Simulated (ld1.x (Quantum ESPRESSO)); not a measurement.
# How the radius of the local potential shapes a PAW potential for Cr, part 3 of 3

One potential is built and tested. Then the radius of the local potential is changed, to learn what it costs or gains.

ld1.x (Quantum ESPRESSO) 7.5; first potential Wu–Cohen, scalar-relativistic. Step numbers count through all parts.

### Step 6. Now with radius of the local potential (bohr) = 2.72

The input, Cr.in:

```
 &input
   title='Cr', zed=24., rel=1, dft='WC', iswitch=3,
   config='[Ar] 3d5.5 4s0.5 4p0 4f-2',
   nld=4, rlderiv=2.95, eminld=-5.0, emaxld=5.0, deld=0.02
 /
 &inputp
   pseudotype=3, lpaw=.true., tm=.true., lloc=-1, rcloc=2.72,
   nlcc=.true., new_core_ps=.true., rcore=0.75,
   which_augfun='BG', rmatch_augfun=1.00,
   file_pseudopw='Cr.UPF', file_wfcaegen='ae.wfc', file_wfcncgen='nc.wfc', file_beta='beta', file_chi='chi', file_wfcusgen='us.wfc'
 /
7
4S  1  0   0.50   0.00  2.40  2.55  0.0
4S  1  0   0.00   0.15  2.40  2.55  0.0
3P  2  1   6.00   0.00  1.65  2.00  0.0
4P  3  1   0.00   0.00  1.65  2.00  0.0
3D  3  2   5.50   0.00  1.05  1.25  0.0
3D  3  2   0.00   0.90  1.05  1.25  0.0
4F  4  3  -2.00   0.25  1.35  1.90  0.0
 &test
   configts(1)='3p6 3d5.5 4s0.5 4p0'
 /
```

The run is started by

```console
$ ld1.x < Cr.in > Cr.out
```

The output, Cr.out (without the banner and most projector matrices):

```text
     Program LD1 v.7.5

     !!!!!!!!!!!!!!!!!!! WARNING !!!!!!!!!!!!!!!!!!!!!!!
     Message from routine ld1_readin:
     US requires at least two energies per channel 4F
     !!!!!!!!!!!!!!!!!!!!!!!!!!!!!!!!!!!!!!!!!!!!!!!!!!!
     [... all-electron run as in step 2 ...]


     --------------------- Generating PAW atomic setup --------------------

      Generating local potential from pseudized AE potential:
      Matching radius rcloc =   2.7200

      Local pseudo, rcloc= 2.710 Estimated cut-off energy=     3.28 Ry

      Computing core charge for nlcc:

       r > 0.76 : true rho core
      Core charge pseudized with two Bessel functions
      Integrated core pseudo-charge :   2.85
      Wfc-us  4S rcutus= 2.578  Estimated cut-off energy=     6.53 Ry
      Wfc-us  4S rcutus= 2.578  Estimated cut-off energy=     7.16 Ry
      Wfc-us  3P rcutus= 2.008  Estimated cut-off energy=    21.58 Ry
      Wfc-us  4P rcutus= 2.008  Estimated cut-off energy=    40.96 Ry
      Wfc-us  3D rcutus= 1.249  Estimated cut-off energy=    72.55 Ry
      Wfc-us  3D rcutus= 1.249  Estimated cut-off energy=    77.18 Ry
      Wfc-us  4F rcutus= 1.910  Estimated cut-off energy=    38.04 Ry

     Required augmentation: BG   radius:    1.000000
     Message from routine us2paw:
     WARNING: using Bloechl style augmentation functions is not a good idea, as analytical overlap are not implemented in pwscf: use BESSEL or GAUSS instead.
     Message from routine us2paw:
     WARNING: using Bloechl style augmentation functions is not a good idea, as analytical overlap are not implemented in pwscf: use BESSEL or GAUSS instead.
     Message from routine us2paw:
     WARNING: using Bloechl style augmentation functions is not a good idea, as analytical overlap are not implemented in pwscf: use BESSEL or GAUSS instead.
     Message from routine us2paw:
     WARNING: using Bloechl style augmentation functions is not a good idea, as analytical overlap are not implemented in pwscf: use BESSEL or GAUSS instead.
     [... 1 repeated line left out ...]
     WARNING: using Bloechl style augmentation functions is not a good idea, as analytical overlap are not implemented in pwscf: use BESSEL or GAUSS instead.
     [... 1 repeated line left out ...]
     WARNING: using Bloechl style augmentation functions is not a good idea, as analytical overlap are not implemented in pwscf: use BESSEL or GAUSS instead.
     [... 1 repeated line left out ...]
     WARNING: using Bloechl style augmentation functions is not a good idea, as analytical overlap are not implemented in pwscf: use BESSEL or GAUSS instead.
     [... 1 repeated line left out ...]
     WARNING: using Bloechl style augmentation functions is not a good idea, as analytical overlap are not implemented in pwscf: use BESSEL or GAUSS instead.
     [... 1 repeated line left out ...]
     WARNING: using Bloechl style augmentation functions is not a good idea, as analytical overlap are not implemented in pwscf: use BESSEL or GAUSS instead.
     [... 1 repeated line left out ...]
     WARNING: using Bloechl style augmentation functions is not a good idea, as analytical overlap are not implemented in pwscf: use BESSEL or GAUSS instead.
     [... 1 repeated line left out ...]
     WARNING: using Bloechl style augmentation functions is not a good idea, as analytical overlap are not implemented in pwscf: use BESSEL or GAUSS instead.
     [... 1 repeated line left out ...]
     WARNING: using Bloechl style augmentation functions is not a good idea, as analytical overlap are not implemented in pwscf: use BESSEL or GAUSS instead.
     [... 1 repeated line left out ...]
     WARNING: using Bloechl style augmentation functions is not a good idea, as analytical overlap are not implemented in pwscf: use BESSEL or GAUSS instead.
     [... 1 repeated line left out ...]
     WARNING: using Bloechl style augmentation functions is not a good idea, as analytical overlap are not implemented in pwscf: use BESSEL or GAUSS instead.
     [... 1 repeated line left out ...]
     WARNING: using Bloechl style augmentation functions is not a good idea, as analytical overlap are not implemented in pwscf: use BESSEL or GAUSS instead.
     [... 1 repeated line left out ...]
     WARNING: using Bloechl style augmentation functions is not a good idea, as analytical overlap are not implemented in pwscf: use BESSEL or GAUSS instead.
     [... 1 repeated line left out ...]
     WARNING: using Bloechl style augmentation functions is not a good idea, as analytical overlap are not implemented in pwscf: use BESSEL or GAUSS instead.
     [... 1 repeated line left out ...]
     WARNING: using Bloechl style augmentation functions is not a good idea, as analytical overlap are not implemented in pwscf: use BESSEL or GAUSS instead.
     [... 1 repeated line left out ...]
     WARNING: using Bloechl style augmentation functions is not a good idea, as analytical overlap are not implemented in pwscf: use BESSEL or GAUSS instead.
     [... 1 repeated line left out ...]
     WARNING: using Bloechl style augmentation functions is not a good idea, as analytical overlap are not implemented in pwscf: use BESSEL or GAUSS instead.
     [... 1 repeated line left out ...]
     WARNING: using Bloechl style augmentation functions is not a good idea, as analytical overlap are not implemented in pwscf: use BESSEL or GAUSS instead.
     [... 1 repeated line left out ...]
     WARNING: using Bloechl style augmentation functions is not a good idea, as analytical overlap are not implemented in pwscf: use BESSEL or GAUSS instead.
     [... 1 repeated line left out ...]
     WARNING: using Bloechl style augmentation functions is not a good idea, as analytical overlap are not implemented in pwscf: use BESSEL or GAUSS instead.
     [... 1 repeated line left out ...]
     WARNING: using Bloechl style augmentation functions is not a good idea, as analytical overlap are not implemented in pwscf: use BESSEL or GAUSS instead.
     [... 1 repeated line left out ...]
     WARNING: using Bloechl style augmentation functions is not a good idea, as analytical overlap are not implemented in pwscf: use BESSEL or GAUSS instead.
     [... 1 repeated line left out ...]
     WARNING: using Bloechl style augmentation functions is not a good idea, as analytical overlap are not implemented in pwscf: use BESSEL or GAUSS instead.
     [... 1 repeated line left out ...]
     WARNING: using Bloechl style augmentation functions is not a good idea, as analytical overlap are not implemented in pwscf: use BESSEL or GAUSS instead.
     [... 1 repeated line left out ...]
     WARNING: using Bloechl style augmentation functions is not a good idea, as analytical overlap are not implemented in pwscf: use BESSEL or GAUSS instead.
     [... 1 repeated line left out ...]
     WARNING: using Bloechl style augmentation functions is not a good idea, as analytical overlap are not implemented in pwscf: use BESSEL or GAUSS instead.
     [... 1 repeated line left out ...]
     WARNING: using Bloechl style augmentation functions is not a good idea, as analytical overlap are not implemented in pwscf: use BESSEL or GAUSS instead.
     Gaussians generated with zeta:    33.785156

     Estimated PAW energy = -196.971846 Ryd

     The PAW screened D coefficients
     0.29281     0.30228     0.00000     0.00000     0.00000     0.00000
     0.00000
     0.30228     0.31230     0.00000     0.00000     0.00000     0.00000
     0.00000
     0.00000     0.00000    -3.81691    -0.72749     0.00000     0.00000
     0.00000
     0.00000     0.00000    -0.72749    -1.01461     0.00000     0.00000
     0.00000
     0.00000     0.00000     0.00000     0.00000    -3.47721    -2.44353
     0.00000
     0.00000     0.00000     0.00000     0.00000    -2.44353    -1.75306
     0.00000
     0.00000     0.00000     0.00000     0.00000     0.00000     0.00000
    -0.19565

     The PAW descreened D coefficients (US)
    -1.42017    -1.51292     0.00000     0.00000     0.00000     0.00000
     0.00000
    -1.51292    -1.61011     0.00000     0.00000     0.00000     0.00000
     0.00000
     0.00000     0.00000    13.56953    -3.34012     0.00000     0.00000
     0.00000
     0.00000     0.00000    -3.34012    -4.17497     0.00000     0.00000
     0.00000
     0.00000     0.00000     0.00000     0.00000     0.34748     0.67675
     0.00000
     0.00000     0.00000     0.00000     0.00000     0.67675     0.78885
     0.00000
     0.00000     0.00000     0.00000     0.00000     0.00000     0.00000
    -0.26851

     ------------------- End of pseudopotential generation -------------------

     [... all-electron run as in step 2 ...]


     Computing logarithmic derivative in   2.93943
     Computing logarithmic derivative in   2.93943
     Computing the partial wave expansion
     R is outside the sphere for l=    0 j= 0.00
     R is outside the sphere for l=    0 j= 0.00
     R is outside the sphere for l=    1 j= 0.00
     R is outside the sphere for l=    1 j= 0.00
     R is outside the sphere for l=    2 j= 0.00
     R is outside the sphere for l=    2 j= 0.00
     R is outside the sphere for l=    3 j= 0.00

     ---------------------- Testing the pseudopotential ----------------------

     Cr
     scalar relativistic calculation

     atomic number is 24.00   valence charge is 12.00
     dft = SLA  PW   WCX  PBC   lsd =0 sic =0 latt =0  beta=0.20 tr2=1.0E-14
     mesh =1183 r(mesh) =  99.18097 xmin = -7.00 dx = 0.01250

     n l     nl             e AE (Ry)        e PS (Ry)    De AE-PS (Ry)
     2 1     3P   1( 6.00)       -3.23747       -3.23757        0.00010
     3 2     3D   1( 5.50)       -0.14151       -0.14160        0.00009
     1 0     4S   1( 0.50)       -0.27085       -0.27091        0.00006
     3 1     4P   1( 0.00)       -0.05825       -0.05834        0.00008

     eps = 6.8E-15  iter =  9

     Etot =   -2100.233860 Ry,   -1050.116930 Ha,  -28575.137385 eV
     Etotps =  -196.971854 Ry,     -98.485927 Ha,   -2679.938603 eV

     Ekin =     157.548970 Ry,      78.774485 Ha,    2143.562934 eV
     Encl =    -362.136524 Ry,    -181.068262 Ha,   -4927.118412 eV
     Ehrt =     104.169725 Ry,      52.084862 Ha,    1417.301310 eV
     Ecxc =     -96.554025 Ry,     -48.277013 Ha,   -1313.684435 eV
     (Ecc =      -3.719609 Ry,      -1.859804 Ha,     -50.607854 eV)

     ---------------------- End of pseudopotential test ----------------------
```

It took 4 s on 1 thread, shared host. This counts the later configuration tests of the new file too.

The new file went through the configuration test as well (its log is not shown).

6 tests gave no usable energy difference (3p6 3d5 4s1 4p0; 3p6 3d4 4s0 4p0; 3p6 3d3 4s0 4p0; 3p6 3d6 4s0 4p0; others); the test run stopped with "negative rho".

Excitation and ionisation energies from 3p6 3d5.5 4s0.5 4p0, with the error of the potential.

```csv
valence configuration,charge,ΔE all-electron (eV),error AE − PS (meV)
3p6 3d5 4s0 4p0,+1,6.120,-0.5
```

With this change the loose cutoff stays at 70 Ry, the largest error in the tests that it solved is -0.5 meV (3p6 3d5 4s0 4p0) and there is no bound ghost.

### Step 7. Results

The summary covers parts 1 to 3.

Cutoffs, loose and tight: the cutoffs (Ry, on a coarse ladder) from which the occupation-weighted sum of valence levels, in a spherical-Bessel basis at the reference potential, stays within 10 and 1 mRy of its value at 400 Ry; empty and scattering waves don't count. The number of plane waves in a given cell goes as the cutoff to the power 3/2; it is given for the loose cutoff, relative to the first potential. Test errors are all-electron less pseudo. The phase difference is the largest within 1 Ry of zero, over the channels with partial waves.

```tsv
radius of the local potential (bohr)	outcome	cutoff, loose	cutoff, tight	plane waves, relative	bound ghosts	largest test error (meV)	phase difference near zero (rad)	lowest overlap eigenvalue (Bessel basis)
2.42 (first)	generated	70 Ry	110 Ry	1.00	none	+1.5 (4 tests unsolved)	0.001	0.084
2.72	generated	70 Ry	110 Ry	1.00	none	-0.5 (6 tests unsolved)	0.001	0.082
```

What this shows: The loose cutoff is 70 Ry at 2.42 and 70 Ry at 2.72.

The first potential by itself. The worst unpolarised test, 3p6 3d5 4s1 4p0, is off by 1.5 meV on 0.7 eV; by total energies transferability rates as very good where solved. The test run broke off, so later configurations gave nothing; the verdict rests on few tests. The potential is of middling hardness: the looser tolerance needs 70 Ry. The slowest occupied level is 3d: taken alone it needs 70 Ry to come within 1 mRy, against 21 Ry for 3p.
